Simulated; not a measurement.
# DyC4: from a guess to a relaxed structure

Where does this trial cell of DyC4 go when cell and atoms are let free?

Computed with an electronic-structure code (DFT PBE, scalar-relativistic, plane waves, PAW; 4f electrons in the core of a trivalent norm-conserving potential, unless a step's input says otherwise).

## 1. The structure to begin with

Symmetry: Im-3m, No. 229, cubic system. Conventional cell: a = 6.253 Å, b = 6.253 Å, c = 6.253 Å, α = 90.00°, β = 90.00°, γ = 90.00°. Around Dy (site symmetry m-3m) lie 8 C at 2.71 Å. C (site symmetry -3m) is surrounded by 2 Dy at 2.71 Å.

Structure file:

```
Dy C
1.0
    -3.12667    3.12667    3.12667
     3.12667   -3.12667    3.12667
     3.12667    3.12667   -3.12667
Dy C
1 4
Direct
  0.00000 0.00000 0.00000
  0.50000 0.50000 0.50000
  0.00000 0.00000 0.50000
  0.00000 0.50000 0.00000
  0.50000 0.00000 0.00000
```

A structure generator made this guess: random cell by space group and Wyckoff sites (Im-3m, No. 229). Lengths come from tabulated atomic sizes and are only a guess.

## 2. The guess as it stands, on a coarse mesh

Input file input.yaml:

```yaml
crystal:
  lattice:
    - [-3.12667138, 3.12667138, 3.12667138]
    - [3.12667138, -3.12667138, 3.12667138]
    - [3.12667138, 3.12667138, -3.12667138]
  atoms:
    - { symbol: Dy, position: [0.0, 0.0, 0.0] }
    - { symbol: C, position: [0.5, 0.5, 0.5] }
    - { symbol: C, position: [0.0, 0.0, 0.5] }
    - { symbol: C, position: [0.0, 0.5, 0.0] }
    - { symbol: C, position: [0.5, 0.0, 0.0] }
basis:
  ecutwfc: 630
kpoints:
  mp_grid: { grid: [4, 4, 4] }
hamiltonian:
  xc: pbe
  pseudopotentials:
    kind: paw
    paw: { Dy: "pseudopotentials/pbe/nc/lanthanide_3plus/Dy.nc.paw" }
scf:
  occupations: { method: gaussian, width: 0.1 }
  lower_state_search: "off"
output:
  forces: true
  stress: true
  eigenvalues: true
```

Run with:

```
$ dft run input.yaml --threads 1 --pin off --max-ram 2560MiB --backend cpu --events-out ev --progress --plain --runs-dir out
```

What it wrote (excerpt; [...] marks lines left out):

```text
[...]
SCF converged after 8 iterations
Free energy (F): -2164.719814 eV
[...]
E sigma→0 (E₀):  -2164.704789 eV
Entropy (-TS):   -0.030050 eV (-6.010 meV/atom)
Fermi energy:    1.566793 eV
[...]
--- Forces (eV/Å), atoms counted from 1 ---
  atom   1  Dy    -0.00000000     0.00000000    -0.00000000
  atom   2  C      0.00000000     0.00000000     0.00000000
  atom   3  C      0.00000000     0.00000000    -0.00000000
  atom   4  C      0.00000000    -0.00000000     0.00000000
  atom   5  C      0.00000000    -0.00000000    -0.00000000
[...]
--- Stress (GPa, compression-positive) ---
      -14.963613      -0.000000      -0.000000
        0.000000     -14.963613      -0.000000
        0.000000      -0.000000     -14.963613
  P = ⅓ Tr σ = -14.9636 GPa (-149.636 kbar)
--- Band table (eV; the first three rows and the last of 8) ---
  k-point 0: bands = ["-44.6857", "-20.4293", "-20.4293", "-20.4293", "-7.9817", "-6.3130", "-6.3130", "-6.3130", "0.7201", "0.7201", "0.7201", "0.8678", "0.8678", "0.8678", "3.1733", "3.1733", "3.1733", "3.2921", "3.9799"]
[...]
```

Run time: 2.3 s. Hardware: 1 thread of Arm Neoverse V1, shared host; peak memory 0.35 GiB.

From the probe: pressure -15.0 GPa, largest force 0.00 eV/Å, gap on this mesh none (metal). A guess like this is first relaxed loosely on the coarse mesh.

## 3. Coarse relaxation

Edit input.yaml of step 2 so:

```diff
@@ -27 +27,6 @@
   eigenvalues: true
+relax:
+  adjacent_minimum: "off"
+  f_tol: 0.04
+  max_steps: 70
+  cell: { stress_tol: 0.4 }
```

Run with:

```
$ dft run input.yaml --threads 1 --pin off --max-ram 2560MiB --backend cpu --events-out ev --progress --plain --runs-dir out
```

What it wrote:

```text
Warning: RAYON_NUM_THREADS=1 ignored (pool sized by the plan → 1); use --threads N
Dy: read from a norm-conserving record beside PAW files; such a site has no one-centre terms, and under a hybrid no exact exchange with its core (scaled_semilocal), whatever hamiltonian.pseudopotentials.frozen_core_exchange says
Engine: dft, aarch64-unknown-linux-gnu
Pseudopotentials: kind: paw
Pseudopotential: Dy, nc, valence charge 11, recommended cutoff 625.861884 eV (normal), <dir>
Pseudopotential: C, paw, valence charge 4, recommended cutoff 420 eV (normal), C.paw
Functional definition: PBE
  parameter kappa = 0.804
  parameter beta = 0.06672455060314922
  exchange = pbe_x(kappa = kappa, mu = beta*pi^2/3)
  correlation = pbe_c(beta = beta)
Crystal: 5 atoms, lattice volume = 122.266 Å³
Basis set: ecut = 630 eV, 4321 PW (Γ), exchange–correlation on 90×90×90 points (8 copies of the dense FFT grid, shifted against one another)
Bands: 19, of which v1, the nominal top of the filled ones, is band 14 counted from 1 (13 counted from 0)
Symmetry: 48 space group operations
Space group: Im-3m (ITA 229), of the structure as read, at distance tolerance 5.0e-5 Å
k-points: 8 of 64
Non-local potential: Dy, projectors of the file, l = 0: 2, l = 1: 2, l = 2: 2, l = 3: 1
Non-local potential: C, projectors of the file, l = 0: 2, l = 1: 2, l = 2: 1
PAW form: soft (Blöchl's): semilocal exchange-correlation on the pseudo side does not see the compensation charge
PAW one-centre angular grid: C, 110 points (default); XC on 64 Gauss nodes
Initial density: superposition of atomic densities (chi_scale 0.1, normalization cell, long waves kept (reshape's long-wave potential 0.00 eV rms))
Initial wavefunctions: pseudopotential atomic-orbital guess
Functional: x = pbe(κ = 0.804, μ = 0.2195149727645171), c = pbe(β = 0.06672455060314922)
SCF iter   1: F=—  HF=-2166.126891 eV  |F-HF|=—  |Δ(HF+E_count)|=         —  Δρ=6.01e-2  dr2=5.95e0  ethr=3.10e-3  ⟨swp⟩=6.4  Hψ=833  notcnv=0
preconditioner: auto → Kerker (q_TF=auto, 2.121 Å⁻¹)  [metal: Δε(μ)=0.039 eV  Ē_g=5.259 eV  σ=0.100 eV  W_gap=0.21  n_scr=18 (ndim 8)  ℏωp=14.6 eV  f_vac=0.002  D(μ)=5.76/eV (n_scr^D=54)]
SCF iter   2: F=—  HF=-2164.962800 eV  |F-HF|=—  |Δ(HF+E_count)|=    1.16e0  Δρ=2.49e-2  dr2=1.03e0  ethr=3.10e-3  ⟨swp⟩=3.4  Hψ=370  notcnv=0  defer=6
SCF iter   3: F=—  HF=-2164.719137 eV  |F-HF|=—  |Δ(HF+E_count)|=   2.44e-1  Δρ=4.36e-3  dr2=7.38e-2  ethr=3.10e-3  ⟨swp⟩=2.4  Hψ=206  notcnv=0  defer=6
SCF iter   4: F=—  HF=-2164.713329 eV  |F-HF|=—  |Δ(HF+E_count)|=   5.81e-3  Δρ=2.77e-3  dr2=1.13e-2  ethr=2.73e-4  ⟨swp⟩=2.4  Hψ=305  notcnv=0  defer=6
SCF iter   5: F=—  HF=-2164.718512 eV  |F-HF|=—  |Δ(HF+E_count)|=   5.18e-3  Δρ=8.67e-4  dr2=8.39e-4  ethr=4.17e-5  ⟨swp⟩=2.2  Hψ=259  notcnv=0  defer=4
SCF iter   6: F=—  HF=-2164.719545 eV  |F-HF|=—  |Δ(HF+E_count)|=   1.03e-3  Δρ=1.99e-4  dr2=6.22e-5  ethr=3.11e-6  ⟨swp⟩=3.2  Hψ=304  notcnv=0  defer=4
SCF iter   7: F=—  HF=-2164.719802 eV  |F-HF|=—  |Δ(HF+E_count)|=   2.58e-4  Δρ=4.12e-5  dr2=2.08e-6  ethr=2.30e-7  ⟨swp⟩=2.5  Hψ=262  notcnv=0  defer=4
SCF iter   8: F=-2164.719814 eV  HF=-2164.719814 eV  |F-HF|=2.54e-7  |Δ(HF+E_count)|=   1.12e-5  Δρ=6.76e-6  dr2=5.38e-8  ethr=3.70e-10  ⟨swp⟩=8.8  Hψ=1017  notcnv=0
SCF 1 converged in 8 iterations: F = -2164.719814 eV  dr2 = 5.38e-8
relax step   1: F+E_penalty+E_count = -2164.71981382 eV  Δ(F+E_penalty+E_count) = +0.000e0 eV  max|allowed force component| = 2.971e-30 eV/Å  Δτ_max = 0.0000 Å  P = -14.964 GPa  Ω = 122.266 Å³  (8 SCF iters, dr2 threshold 1.00e-7 eV, accepted)
Crystal: 5 atoms, lattice volume = 105.242 Å³
Basis set: ecut = 630 eV, 3805 PW (Γ), exchange–correlation on 90×90×90 points (8 copies of the dense FFT grid, shifted against one another)
Initial density: handed on by an earlier stage of this run
Initial wavefunctions: those handed on with the density
iter 1 solved again at ethr=8.70e-4 eV; its pass at ethr=3.10e-3 eV (dr2=2.35e-1 eV) is discarded
SCF iter   1: F=—  HF=-2166.340805 eV  |F-HF|=—  |Δ(HF+E_count)|=         —  Δρ=9.32e-3  dr2=2.32e-1  ethr=8.70e-4  ⟨swp⟩=1.8  Hψ=1277  notcnv=0
preconditioner: auto → Resta (q_TF=auto, 2.175 Å⁻¹)  ε∞=9.6  [insulator: Δε(μ)=0.179 eV  Ē_g=5.383 eV  σ=0.100 eV  W_gap=0.71  n_scr=18 (ndim 8)  ℏωp=15.8 eV  f_vac=0.003  D(μ)=4.85/eV (n_scr^D=42)  ε∞_Penn≈9.6]
SCF iter   2: F=—  HF=-2166.282743 eV  |F-HF|=—  |Δ(HF+E_count)|=   5.81e-2  Δρ=4.24e-3  dr2=6.04e-2  ethr=8.58e-4  ⟨swp⟩=2.4  Hψ=210  notcnv=0
SCF iter   3: F=—  HF=-2166.266640 eV  |F-HF|=—  |Δ(HF+E_count)|=   1.61e-2  Δρ=1.57e-3  dr2=2.63e-3  ethr=2.24e-4  ⟨swp⟩=3.2  Hψ=305  notcnv=0
SCF iter   4: F=—  HF=-2166.267234 eV  |F-HF|=—  |Δ(HF+E_count)|=   5.94e-4  Δρ=5.11e-4  dr2=5.04e-4  ethr=9.75e-6  ⟨swp⟩=2.9  Hψ=288  notcnv=0
SCF iter   5: F=—  HF=-2166.267367 eV  |F-HF|=—  |Δ(HF+E_count)|=   1.33e-4  Δρ=1.58e-4  dr2=4.26e-5  ethr=1.87e-6  ⟨swp⟩=3.1  Hψ=291  notcnv=0
SCF iter   6: F=—  HF=-2166.267354 eV  |F-HF|=—  |Δ(HF+E_count)|=   1.34e-5  Δρ=3.46e-5  dr2=1.45e-6  ethr=1.58e-7  ⟨swp⟩=2.9  Hψ=282  notcnv=0
SCF iter   7: F=-2166.267360 eV  HF=-2166.267360 eV  |F-HF|=1.34e-7  |Δ(HF+E_count)|=   6.24e-6  Δρ=6.58e-6  dr2=6.71e-8  ethr=1.85e-9  ⟨swp⟩=9.8  Hψ=862  notcnv=0
SCF 2 converged in 7 iterations: F = -2166.267360 eV  dr2 = 6.71e-8
relax step   2: F+E_penalty+E_count = -2166.26735994 eV  Δ(F+E_penalty+E_count) = -1.548e0 eV  max|allowed force component| = 2.169e-30 eV/Å  Δτ_max = 0.0000 Å  P = -13.686 GPa  Ω = 105.242 Å³  energy of the carried Pulay correction = +3.507e-3 eV  (7 SCF iters, dr2 threshold 5.00e-7 eV, accepted)
Crystal: 5 atoms, lattice volume = 89.877 Å³
Basis set: ecut = 630 eV, 3151 PW (Γ), exchange–correlation on 90×90×90 points (8 copies of the dense FFT grid, shifted against one another)
iter 1 solved again at ethr=9.17e-4 eV; its pass at ethr=3.10e-3 eV (dr2=2.48e-1 eV) is discarded
SCF iter   1: F=—  HF=-2167.485924 eV  |F-HF|=—  |Δ(HF+E_count)|=         —  Δρ=1.05e-2  dr2=2.49e-1  ethr=9.17e-4  ⟨swp⟩=1.8  Hψ=1297  notcnv=0
preconditioner: auto → Kerker (q_TF=auto, 2.233 Å⁻¹)  [metal: Δε(μ)=0.093 eV  Ē_g=5.719 eV  σ=0.100 eV  W_gap=0.48  n_scr=18 (ndim 8)  ℏωp=17.1 eV  f_vac=0.000  D(μ)=4.26/eV (n_scr^D=42)]
SCF iter   2: F=—  HF=-2167.429376 eV  |F-HF|=—  |Δ(HF+E_count)|=   5.65e-2  Δρ=5.86e-3  dr2=9.52e-2  ethr=9.17e-4  ⟨swp⟩=2.2  Hψ=185  notcnv=0
SCF iter   3: F=—  HF=-2167.401802 eV  |F-HF|=—  |Δ(HF+E_count)|=   2.76e-2  Δρ=2.16e-3  dr2=4.06e-3  ethr=3.53e-4  ⟨swp⟩=2.9  Hψ=277  notcnv=0
SCF iter   4: F=—  HF=-2167.403292 eV  |F-HF|=—  |Δ(HF+E_count)|=   1.49e-3  Δρ=9.37e-4  dr2=1.65e-3  ethr=1.50e-5  ⟨swp⟩=2.9  Hψ=283  notcnv=0
SCF iter   5: F=—  HF=-2167.403187 eV  |F-HF|=—  |Δ(HF+E_count)|=   1.05e-4  Δρ=1.98e-4  dr2=5.01e-5  ethr=6.13e-6  ⟨swp⟩=2.8  Hψ=267  notcnv=0
SCF iter   6: F=—  HF=-2167.403217 eV  |F-HF|=—  |Δ(HF+E_count)|=   2.98e-5  Δρ=6.09e-5  dr2=5.26e-6  ethr=1.85e-7  ⟨swp⟩=3.0  Hψ=284  notcnv=0
SCF iter   7: F=—  HF=-2167.403224 eV  |F-HF|=—  |Δ(HF+E_count)|=   7.21e-6  Δρ=1.74e-5  dr2=5.45e-7  ethr=1.95e-8  ⟨swp⟩=2.4  Hψ=268  notcnv=0
SCF iter   8: F=-2167.403224 eV  HF=-2167.403224 eV  |F-HF|=5.06e-9  |Δ(HF+E_count)|=   1.56e-7  Δρ=2.86e-6  dr2=4.87e-9  ethr=1.85e-9  ⟨swp⟩=7.4  Hψ=758  notcnv=0
SCF 3 converged in 8 iterations: F = -2167.403224 eV  dr2 = 4.87e-9
relax step   3: F+E_penalty+E_count = -2167.40322426 eV  Δ(F+E_penalty+E_count) = -1.136e0 eV  max|allowed force component| = 1.352e-29 eV/Å  Δτ_max = 0.0000 Å  P = -9.154 GPa  Ω = 89.877 Å³  energy of the carried Pulay correction = +7.158e-3 eV  (8 SCF iters, dr2 threshold 5.00e-7 eV, accepted)
Crystal: 5 atoms, lattice volume = 76.085 Å³
Basis set: ecut = 630 eV, 2731 PW (Γ), exchange–correlation on 90×90×90 points (8 copies of the dense FFT grid, shifted against one another)
iter 1 solved again at ethr=8.54e-4 eV; its pass at ethr=3.10e-3 eV (dr2=2.31e-1 eV) is discarded
SCF iter   1: F=—  HF=-2167.898622 eV  |F-HF|=—  |Δ(HF+E_count)|=         —  Δρ=1.08e-2  dr2=2.28e-1  ethr=8.54e-4  ⟨swp⟩=1.9  Hψ=1253  notcnv=0
preconditioner: auto → none  [insulator: Δε(μ)=0.329 eV  Ē_g=10.145 eV  σ=0.100 eV  W_gap=0.79  n_scr=12 (ndim 8)  ℏωp=21.3 eV  f_vac=0.000  D(μ)=3.78/eV (n_scr^D=42)  ε∞_Penn≈5.4]
SCF iter   2: F=—  HF=-2167.823383 eV  |F-HF|=—  |Δ(HF+E_count)|=   7.52e-2  Δρ=4.93e-3  dr2=1.50e-2  ethr=8.46e-4  ⟨swp⟩=3.5  Hψ=328  notcnv=0
SCF iter   3: F=—  HF=-2167.820412 eV  |F-HF|=—  |Δ(HF+E_count)|=   2.97e-3  Δρ=1.80e-3  dr2=1.48e-3  ethr=5.57e-5  ⟨swp⟩=2.6  Hψ=272  notcnv=0
SCF iter   4: F=—  HF=-2167.820745 eV  |F-HF|=—  |Δ(HF+E_count)|=   3.33e-4  Δρ=5.85e-4  dr2=1.29e-4  ethr=5.49e-6  ⟨swp⟩=2.5  Hψ=250  notcnv=0
SCF iter   5: F=—  HF=-2167.820761 eV  |F-HF|=—  |Δ(HF+E_count)|=   1.64e-5  Δρ=4.57e-5  dr2=1.33e-6  ethr=4.78e-7  ⟨swp⟩=2.2  Hψ=250  notcnv=0
SCF iter   6: F=-2167.820763 eV  HF=-2167.820763 eV  |F-HF|=4.19e-8  |Δ(HF+E_count)|=   1.45e-6  Δρ=8.18e-6  dr2=3.09e-8  ethr=1.85e-9  ⟨swp⟩=8.2  Hψ=818  notcnv=0
SCF 4 converged in 6 iterations: F = -2167.820763 eV  dr2 = 3.09e-8
relax step   4: F+E_penalty+E_count = -2167.82076297 eV  Δ(F+E_penalty+E_count) = -4.175e-1 eV  max|allowed force component| = 9.072e-31 eV/Å  Δτ_max = 0.0000 Å  P = +1.122 GPa  Ω = 76.085 Å³  energy of the carried Pulay correction = +1.092e-2 eV  (6 SCF iters, dr2 threshold 5.00e-7 eV, accepted)
Crystal: 5 atoms, lattice volume = 77.220 Å³
Basis set: ecut = 630 eV, 2779 PW (Γ), exchange–correlation on 90×90×90 points (8 copies of the dense FFT grid, shifted against one another)
iter 1 solved again at ethr=7.28e-6 eV; its pass at ethr=3.10e-3 eV (dr2=1.97e-3 eV) is discarded
SCF iter   1: F=—  HF=-2167.824578 eV  |F-HF|=—  |Δ(HF+E_count)|=         —  Δρ=9.77e-4  dr2=1.89e-3  ethr=7.28e-6  ⟨swp⟩=2.1  Hψ=1095  notcnv=0
preconditioner: auto → none  [insulator: Δε(μ)=0.251 eV  Ē_g=9.941 eV  σ=0.100 eV  W_gap=0.67  n_scr=12 (ndim 8)  ℏωp=21.1 eV  f_vac=0.000  D(μ)=3.62/eV (n_scr^D=42)  ε∞_Penn≈5.5]
SCF iter   2: F=—  HF=-2167.823994 eV  |F-HF|=—  |Δ(HF+E_count)|=   5.84e-4  Δρ=4.53e-4  dr2=1.26e-4  ethr=6.99e-6  ⟨swp⟩=2.1  Hψ=260  notcnv=0
SCF iter   3: F=—  HF=-2167.823931 eV  |F-HF|=—  |Δ(HF+E_count)|=   6.34e-5  Δρ=1.76e-4  dr2=1.50e-5  ethr=4.66e-7  ⟨swp⟩=3.0  Hψ=271  notcnv=0
SCF iter   4: F=—  HF=-2167.823934 eV  |F-HF|=—  |Δ(HF+E_count)|=   3.45e-6  Δρ=5.93e-5  dr2=1.58e-6  ethr=5.55e-8  ⟨swp⟩=2.5  Hψ=257  notcnv=0
iter 5 did not close the SCF: its close was put off for the readings that it lacked (scf_convergence_deferred on its scf_iter line)
SCF iter   5: F=-2167.823935 eV  HF=-2167.823935 eV  |F-HF|=2.12e-8  |Δ(HF+E_count)|=   7.03e-7  Δρ=6.86e-6  dr2=2.77e-8  ethr=5.84e-9  ⟨swp⟩=2.5  Hψ=245  notcnv=0
SCF iter   6: F=-2167.823935 eV  HF=-2167.823935 eV  |F-HF|=4.54e-10  |Δ(HF+E_count)|=   2.42e-8  Δρ=5.79e-7  dr2=3.14e-10  ethr=1.03e-10  ⟨swp⟩=4.0  Hψ=719  notcnv=0
SCF 5 converged in 6 iterations: F = -2167.823935 eV  dr2 = 3.14e-10
relax step   5: F+E_penalty+E_count = -2167.82393468 eV  Δ(F+E_penalty+E_count) = -3.172e-3 eV  max|allowed force component| = 5.469e-30 eV/Å  Δτ_max = 0.0000 Å  P = -0.120 GPa  Ω = 77.220 Å³  energy of the carried Pulay correction = +1.059e-2 eV  (6 SCF iters, dr2 threshold 5.00e-7 eV, accepted)
Basis set: ecut = 630 eV, 2779 PW (Γ), exchange–correlation on 80×80×80 points (8 copies of the dense FFT grid, shifted against one another)
Initial wavefunctions: pseudopotential atomic-orbital guess (no wavefunctions were taken with the density)
iter 1 solved again at ethr=2.07e-7 eV; its pass at ethr=3.10e-3 eV (dr2=5.58e-5 eV) is discarded
SCF iter   1: F=—  HF=-2167.821970 eV  |F-HF|=—  |Δ(HF+E_count)|=         —  Δρ=1.51e-4  dr2=1.27e-6  ethr=2.07e-7  ⟨swp⟩=3.9  Hψ=1382  notcnv=0
preconditioner: auto → none  [insulator: Δε(μ)=0.256 eV  Ē_g=9.954 eV  σ=0.100 eV  W_gap=0.68  n_scr=12 (ndim 8)  ℏωp=21.1 eV  f_vac=0.000  D(μ)=3.65/eV (n_scr^D=42)  ε∞_Penn≈5.5]
SCF iter   2: F=—  HF=-2167.821983 eV  |F-HF|=—  |Δ(HF+E_count)|=   1.30e-5  Δρ=7.55e-5  dr2=3.01e-7  ethr=4.69e-9  ⟨swp⟩=2.4  Hψ=254  notcnv=0
SCF iter   3: F=—  HF=-2167.821986 eV  |F-HF|=—  |Δ(HF+E_count)|=   2.92e-6  Δρ=9.93e-6  dr2=7.07e-8  ethr=1.12e-9  ⟨swp⟩=3.0  Hψ=303  notcnv=0
iter 4 did not close the SCF: its close was put off for the readings that it lacked (scf_convergence_deferred on its scf_iter line)
SCF iter   4: F=-2167.821986 eV  HF=-2167.821986 eV  |F-HF|=1.45e-9  |Δ(HF+E_count)|=   5.04e-9  Δρ=1.61e-6  dr2=3.29e-10  ethr=2.62e-10  ⟨swp⟩=3.0  Hψ=304  notcnv=0
iter 5 did not close the SCF: its close was put off for the readings that it lacked (scf_convergence_deferred on its scf_iter line)
SCF iter   5: F=-2167.821986 eV  HF=-2167.821986 eV  |F-HF|=2.05e-11  |Δ(HF+E_count)|=   1.43e-9  Δρ=2.10e-7  dr2=6.03e-12  ethr=1.22e-12  ⟨swp⟩=2.9  Hψ=321  notcnv=0
SCF iter   6: F=-2167.821986 eV  HF=-2167.821986 eV  |F-HF|=4.55e-13  |Δ(HF+E_count)|=  2.09e-11  Δρ=2.19e-8  dr2=1.20e-13  ethr=1.00e-12  ⟨swp⟩=3.4  Hψ=576  notcnv=0
SCF 6 converged in 6 iterations: F = -2167.821986 eV  dr2 = 1.20e-13
relax step   6: F+E_penalty+E_count = -2167.82198632 eV  Δ(F+E_penalty+E_count) = +1.948e-3 eV  max|allowed force component| = 5.167e-30 eV/Å  Δτ_max = 0.0000 Å  P = -0.164 GPa  Ω = 77.220 Å³  stress off target by 1.64e-1 GPa  SCF on the basis re-selected at this cell (its energy is not comparable with the rows above)  (6 SCF iters)
basis re-selected at this cell: Δ(F+E_penalty+E_count) = +1.948e-3 eV, ΔP = -0.044 GPa vs the last step (what re-selecting the basis moved, of the pressure what is left beyond the Pulay correction that the steps carried, after the strain that the cell walked since its last selection, with what the two solves' SCF thresholds leave and, on support functions, any second-order correction that the steps lacked; it is no measure of the basis error at this ecutwfc). The dense FFT grid was sized anew with the basis: this SCF ran on 40×40×40 points, the steps before it on 45×45×45, so part of this shift can come from that change (see relax.cell in the input reference). This SCF's stress stands 1.64e-1 GPa from its target on what of the cell is left free (relax.cell.stress_tol is 4.00e-1 GPa) and its largest allowed force component is 5.17e-30 eV/Å (relax.f_tol is 4.00e-2 eV/Å): within both
SCF converged after 6 iterations
Free energy (F): -2167.821986 eV
Harris-Foulkes:  -2167.821986 eV  (|F-HF|=4.55e-13)
Internal energy: -2167.803756 eV  (E = F + TS)
E sigma→0 (E₀):  -2167.812871 eV
Entropy (-TS):   -0.018231 eV (-3.646 meV/atom)
Fermi energy:    5.226350 eV
--- Per-component energies (eV) ---
  E_band       = -154.541788
  E_kinetic    = 598.050459
  E_local      = -1086.998578  (includes V_loc(G=0)·N_el)
  E_nonlocal   = 138.458075
  E_hartree    = 317.926280
  E_xc         = -477.774027
  E_vxc        = -422.385553  (∫ρ·V_xc dr)
  E_paw        = -389.780415  (= ΣΔE_a)
  E_vpaw       = -17.518746  (= ΣTr[D̂ρ^β])
  E_aug_tail   = 0.000001  (compensation charges beyond the density's cutoff)
  E_ewald      = -1267.685551
  E_smearing   = -0.018231  (= −TS)
  E_closure    = 0.000000  (closes the sum)
  Σ components = -2167.821986   (vs F -2167.821986, Δ=0.00e0)
--- Forces (eV/Å), atoms counted from 1 ---
  atom   1  Dy    -0.00000000     0.00000000     0.00000000
  atom   2  C      0.00000000     0.00000000     0.00000000
  atom   3  C      0.00000000    -0.00000000    -0.00000000
  atom   4  C      0.00000000    -0.00000000     0.00000000
  atom   5  C      0.00000000    -0.00000000    -0.00000000
  max |Σ_I F_I| component: 5.46e-30 eV/Å
--- Stress (GPa, compression-positive) ---
       -0.163696       0.000000      -0.000000
        0.000000      -0.163696       0.000000
        0.000000      -0.000000      -0.163696
  P = ⅓ Tr σ = -0.1637 GPa (-1.637 kbar)
--- Band table (eV; the first three rows and the last of 8) ---
  k-point 0: bands = ["-38.9271", "-15.2375", "-15.2375", "-15.2375", "-5.9024", "-2.8032", "-2.8032", "-2.8032", "3.6104", "3.6104", "3.6104", "4.6950", "4.6950", "4.6950", "7.8661", "7.8661", "7.8661", "7.9995", "9.2566"]
  k-point 1: bands = ["-38.9266", "-15.3039", "-15.2630", "-15.2340", "-5.3293", "-2.9856", "-2.9839", "-2.3693", "3.3061", "3.6544", "3.8663", "4.3200", "4.5006", "4.6631", "6.5794", "6.8035", "6.9396", "7.9582", "8.4487"]
  k-point 2: bands = ["-38.9261", "-15.3678", "-15.2883", "-15.2306", "-4.5103", "-3.3541", "-3.1486", "-1.8262", "2.3676", "3.5400", "3.7564", "4.1263", "4.6430", "5.2603", "6.0352", "6.4240", "6.5971", "6.5999", "8.2231"]
  k-point 7: bands = ["-38.9253", "-15.3455", "-15.3455", "-15.3455", "-2.9597", "-2.9597", "-2.9597", "-0.5361", "1.3766", "1.3766", "1.8475", "2.8272", "2.8272", "2.8272", "7.5016", "7.5016", "7.5016", "8.6537", "8.6537"]
--- Relaxed structure (5 steps of the walk, 5 accepted, 1 SCFs on fresh bases) ---
  F+E_penalty+E_count = -2167.82198632 eV   max|allowed force component| = 5.167e-30 eV/Å   (the final SCF, on the basis selected at the relaxed cell)
  cell:  # Å, volume = 77.2201 Å³
    - [-2.68260505940983, 2.68260505940983, 2.68260505940983]
    - [2.68260505940983, -2.68260505940983, 2.68260505940983]
    - [2.68260505940983, 2.68260505940983, -2.68260505940983]
  atoms:
    - { symbol: Dy, position: [-1.4236242745508442e-36, 2.9948242485402816e-35, 3.410682945077865e-35] }
    - { symbol: C, position: [0.5, 0.5, 0.5] }
    - { symbol: C, position: [0.0, 0.0, 0.5] }
    - { symbol: C, position: [0.0, 0.5, 0.0] }
    - { symbol: C, position: [0.5, 0.0, 0.0] }
```

It took 14 s on 1 thread of Arm Neoverse V1, shared host; peak memory 0.37 GiB.

Step by step:

| step | E - E(step 1) (eV/cell) | largest force component (eV/Å) | pressure (GPa) | volume (Å³) |
| --- | --- | --- | --- | --- |
| 1 | 0.0000 | 0.0000 | -14.96 | 122.27 |
| 2 | -1.5475 | 0.0000 | -13.69 | 105.24 |
| 3 | -2.6834 | 0.0000 | -9.15 | 89.88 |
| 4 | -3.1009 | 0.0000 | 1.12 | 76.08 |
| 5 | -3.1041 | 0.0000 | -0.12 | 77.22 |
| 6 | -3.1022 | 0.0000 | -0.16 | 77.22 |

Step 1 is the start. Step 6 repeats the geometry before it on a plane-wave basis chosen anew for that cell, so its energy need not be comparable with the rows above.

Lengths and angles in the start's conventional setting:

|  | before | after | change |
| --- | --- | --- | --- |
| a (Å) | 6.253 | 5.365 | -14.2 % |
| b (Å) | 6.253 | 5.365 | -14.2 % |
| c (Å) | 6.253 | 5.365 | -14.2 % |
| volume (Å³/atom) | 24.45 | 15.44 | -36.8 % |
| shortest distance (Å) | 2.708 | 2.323 | -14.2 % |
| space group (0.01 Å) | Im-3m | Im-3m | same |

Forces and stress were held to the start's 48 operations: a distortion of lower symmetry was not tested.

[end of part 1 of 2]
